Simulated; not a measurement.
# SiAs+ (triplet): inputs that go wrong

1 input is run for SiAs+ (triplet) as typed; the log has to tell whether the result can be used and what must change.

Method: the settings change from run to run; program: unnamed code, Gaussian basis.

9 further runs of the same task are left out: 4 that didn't finish, 5 set aside as unsound or not needed.

## Step 1: The geometry

The geometry is a PBE0/def2-TZVP stationary point (not a proven minimum) of the parent state, kept for this charge and spin. No spin-orbit coupling is included. The filled d shell of As may be among the frozen orbitals whatever the setting's name suggests; the logs give the count.

2 atoms, charge 1, spin multiplicity 3.

Atoms are counted from 1 here; the program's logs count them from 0.

Bond lengths: Si1–As2 2.340 Å.

## Step 2: Attempt 1

File in.yaml:

```yaml
crystal:
  periodic: [false, false, false]
  atoms:
    - {symbol: Si, position_ang: [0.000000, 0.000000, 0.000000]}
    - {symbol: As, position_ang: [0.000000, 0.000000, 2.339600]}
basis:
  gaussian: {orbitals: def2-SVP}
total_charge: 1
magnetization: {spin_polarized: false, initial_magnetization: 2}
correlation: {method: sc_nevpt2, electrons: outside_noble_gas, active_space: {window: {electrons: 4, orbitals: 4}, places: [1, 2]}}
```

On the command line:

```sh
dft run in.yaml --threads 1 --pin off --events-out ev --progress --plain --max-ram 2393MiB
```

Standard output:

```text
Error: invalid value for `correlation.active_space`: name one of window, places and ras
```

It took 0.03 s on 1 thread of Arm Neoverse V2, shared host.

**Diagnosis.** The run was refused. The active space is defined twice. To mend it, keep one definition.

## Step 3: How the runs ended

| attempt | level | ended | cause | time |
| --- | --- | --- | --- | --- |
| 1 | NEVPT2(4,4)/def2-SVP | refused | the active space is defined twice | 0.03 s |

1 refused.
